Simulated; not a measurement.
# KNaCl2: the cost of one run

Method: DFT r2SCAN, scalar-relativistic, plane waves, PAW.

3 further runs of the same task are left out: 1 that didn't finish, 2 set aside as unsound or not needed.

## Step 1: The structure to begin with

It takes space group R-3m (No. 166, trigonal). The conventional cell has a = 4.185 Å, b = 4.185 Å, c = 20.851 Å, α = 90.00°, β = 90.00°, γ = 120.00°. K (site symmetry -3m) is surrounded by 6 Cl at 3.09 Å. Na (site symmetry -3m) has 6 Cl at 2.87 Å as nearest neighbours. Cl (site symmetry 3m) has 3 Na at 2.87 Å and 3 K at 3.09 Å as nearest neighbours.

Coordinates:

```cif
data_structure
_symmetry_space_group_name_H-M 'P 1'
_symmetry_Int_Tables_number 1
_cell_length_a 4.1846
_cell_length_b 7.2480
_cell_length_c 7.3582
_cell_angle_alpha 109.168
_cell_angle_beta 90.000
_cell_angle_gamma 90.000
_cell_volume 210.80
loop_
_atom_site_label
_atom_site_type_symbol
_atom_site_fract_x
_atom_site_fract_y
_atom_site_fract_z
_atom_site_occupancy
K1 K 0.50000 0.00000 0.50000 1
K2 K 0.00000 0.50000 0.50000 1
Na1 Na 0.50000 0.50000 0.00000 1
Na2 Na 0.00000 0.00000 0.00000 1
Cl1 Cl 0.50000 0.24071 0.22213 1
Cl2 Cl 0.00000 0.74071 0.22213 1
Cl3 Cl 0.50000 0.75929 0.77787 1
Cl4 Cl 0.00000 0.25929 0.77787 1
```

It goes back to an entry of the Materials Project, which need not be the stable form.

It is built from the cell relaxed beforehand with the same method (26.35 Å³/atom).

## Step 2: The reference cell

The cell is repeated 2 times, 8 atoms in all. The reference gives a free energy of -10413.4478 eV, pressure 0.00 GPa, largest force 0.001 eV/Å and gap on the mesh 5.80 eV. It was computed beforehand with the settings of the runs below.

## Step 3: Breaking the symmetry

All atoms moved at random, sigma 0.25 Å a component. Displacements in the unstrained cell, with the mean shift removed:

| atom | ux (Å) | uy (Å) | uz (Å) |
| --- | --- | --- | --- |
| K1 | 0.177 | -0.249 | 0.079 |
| K2 | -0.220 | -0.007 | 0.286 |
| Na3 | 0.060 | -0.207 | 0.037 |
| Na4 | -0.151 | 0.439 | 0.078 |
| Cl5 | -0.085 | 0.110 | -0.195 |
| Cl6 | 0.363 | -0.193 | -0.024 |
| Cl7 | 0.256 | -0.138 | -0.273 |
| Cl8 | -0.399 | 0.245 | 0.012 |

## Step 4: The disturbed cell, one point

Input file input.yaml:

```yaml
crystal:
  lattice:
    - [-2.0923246952, 3.624012678, 0.0]
    - [-6.2769740855, -3.624012678, 0.0]
    - [2.0923246952, 1.208004226, 6.9502066455]
  atoms:
    - { symbol: K, position: [0.4274743321, -0.0001717778, 0.5113448037] }
    - { symbol: K, position: [1.0248344383, 0.5405536848, 0.5411236115] }
    - { symbol: Na, position: [0.449940724, 0.5088762714, 0.0053095782] }
    - { symbol: Na, position: [0.1088303644, -0.0084274027, 0.0112585567] }
    - { symbol: Cl, position: [0.5329604238, 0.2338561463, 0.1940996772] }
    - { symbol: Cl, position: [-0.08333933, 0.7095486417, 0.2187227313] }
    - { symbol: Cl, position: [0.4409824191, 0.7251338621, 0.7385746986] }
    - { symbol: Cl, position: [0.0983166282, 0.2906305742, 0.7795663428] }
basis:
  ecutwfc: 500
kpoints:
  mp_grid: { grid: [6, 4, 4] }
hamiltonian:
  xc: r2scan
scf:
  occupations: { method: gaussian, width: 0.05 }
output:
  forces: true
  stress: true
  eigenvalues: true
```

Run with:

```console
> dft run input.yaml --threads 1 --pin off --max-ram 2560MiB --backend cpu --events-out ev --progress --plain --runs-dir out
```

Q: Estimate wall time and peak memory on 1 thread of Arm Neoverse V2, shared host.

About 58 s, with a peak of 0.9 GiB.
